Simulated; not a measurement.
# Cu2P2O5: the cost of one run

Computed with an electronic-structure code (DFT PBE, scalar-relativistic, plane waves, PAW, unless a step's input says otherwise).

1 further run of the same task is left out (it didn't finish).

**1. Starting point**

Symmetry: C2/m, No. 12, monoclinic system. The conventional cell has a = 7.202 Å, b = 8.227 Å, c = 4.696 Å, α = 90.00°, β = 111.70°, γ = 90.00°. Cu (site symmetry 2) is surrounded by 4 O at 1.93 to 2.01 Å. P (site symmetry m) is surrounded by 4 O at 1.52 to 1.60 Å. O (site symmetry 2/m) has 2 P at 1.60 Å as nearest neighbours. O (site symmetry 1) has 1 P at 1.52 Å and 1 Cu at 1.93 Å as nearest neighbours. O (site symmetry m) is surrounded by 1 P at 1.56 Å and 2 Cu at 2.01 Å.

Structure file:

```
Cu P O
1.0
     3.60031   -4.11356   -0.07141
     3.60031    4.11356   -0.07141
    -1.64988    0.00000    4.39700
Cu P O
2 2 7
Direct
  0.68794 0.31206 0.50000
  0.31206 0.68794 0.50000
  0.19329 0.19329 0.91059
  0.80671 0.80671 0.08941
  0.00000 0.00000 0.00000
  0.04117 0.35025 0.73272
  0.64975 0.95883 0.26728
  0.95883 0.64975 0.26728
  0.35025 0.04117 0.73272
  0.37555 0.37555 0.22273
  0.62445 0.62445 0.77727
```

This cell was relaxed beforehand with the same method: volume 11.75 Å³/atom, gap on the mesh none (metal), site moments up to 0.6 μB.

Reference energy of this cell: -18733.6156 eV (11 atoms, 8×8×8 mesh, zero smearing).

**2. Next cell: 4 of 14 O atoms taken out at random**

From a supercell with 14 O sites, 4 are emptied at random; the cell stays neutral and all atoms are shaken by 0.02 Å.

The cell holds 4 Cu, 4 P, 10 O: a = 6.280 Å, b = 6.280 Å, c = 7.202 Å, α = 72.73°, β = 72.73°, γ = 81.85°.

**3. Relaxing on a coarse mesh**

A cheap relaxation: coarse mesh, no symmetry, loose thresholds.

The input, input.yaml:

```yaml
crystal:
  lattice:
    - [1.9504244884, 4.1135586336, 4.3255898193]
    - [1.9504244884, -4.1135586336, 4.3255898193]
    - [7.2006114481, 0.0, -0.1428178773]
  atoms:
    - { symbol: Cu, position: [0.0633265367, 0.4380541517, 0.249612567] }
    - { symbol: Cu, position: [0.5597301956, 0.9422195276, 0.7542312196] }
    - { symbol: Cu, position: [0.4310397065, 0.0597239325, 0.2544700022] }
    - { symbol: Cu, position: [0.9418998271, 0.5648421188, 0.7451398977] }
    - { symbol: P, position: [0.4525492534, 0.4580242641, 0.738194478] }
    - { symbol: P, position: [0.9571496464, 0.9569777492, 0.2403361148] }
    - { symbol: P, position: [0.0466583043, 0.0485960767, 0.7632218897] }
    - { symbol: P, position: [0.5468509796, 0.5413324993, 0.2659617736] }
    - { symbol: O, position: [0.5220500357, 0.2047903602, 0.8348647346] }
    - { symbol: O, position: [0.0205181938, 0.7106145315, 0.3269231469] }
    - { symbol: O, position: [0.975123364, 0.2794221272, 0.6720548503] }
    - { symbol: O, position: [0.4816507508, 0.7858590411, 0.1692723689] }
    - { symbol: O, position: [0.2130884786, 0.5187904855, 0.8297356676] }
    - { symbol: O, position: [0.7160610645, 0.0179403722, 0.3302865376] }
    - { symbol: O, position: [0.1103861567, 0.1115868979, 0.2629798269] }
    - { symbol: O, position: [0.6100127973, 0.611320824, 0.7619344865] }
    - { symbol: O, position: [0.390996393, 0.3892730229, 0.2364774405] }
    - { symbol: O, position: [0.8894917117, 0.8896322272, 0.7356965416] }
  symmetry: { detect: false }
basis:
  ecutwfc: 420
kpoints:
  mp_grid: { grid: [2, 2, 2], shift: [0.5, 0.5, 0.5] }
hamiltonian:
  xc: pbe
scf:
  occupations: { method: gaussian, width: 0.1 }
  lower_state_search: "off"
output:
  forces: true
  stress: true
  eigenvalues: true
relax:
  adjacent_minimum: "off"
  f_tol: 0.04
  max_steps: 50
  cell: { stress_tol: 0.3 }
```

Started as:

```sh
dft run input.yaml --threads 4 --pin off --max-ram 9216MiB --backend cpu --events-out ev --progress --plain --runs-dir out
```

What time and memory should one allow on 4 threads of Intel Xeon 6975P-C (Granite Rapids), shared host?

About 62 s, with a peak of 0.82 GiB.
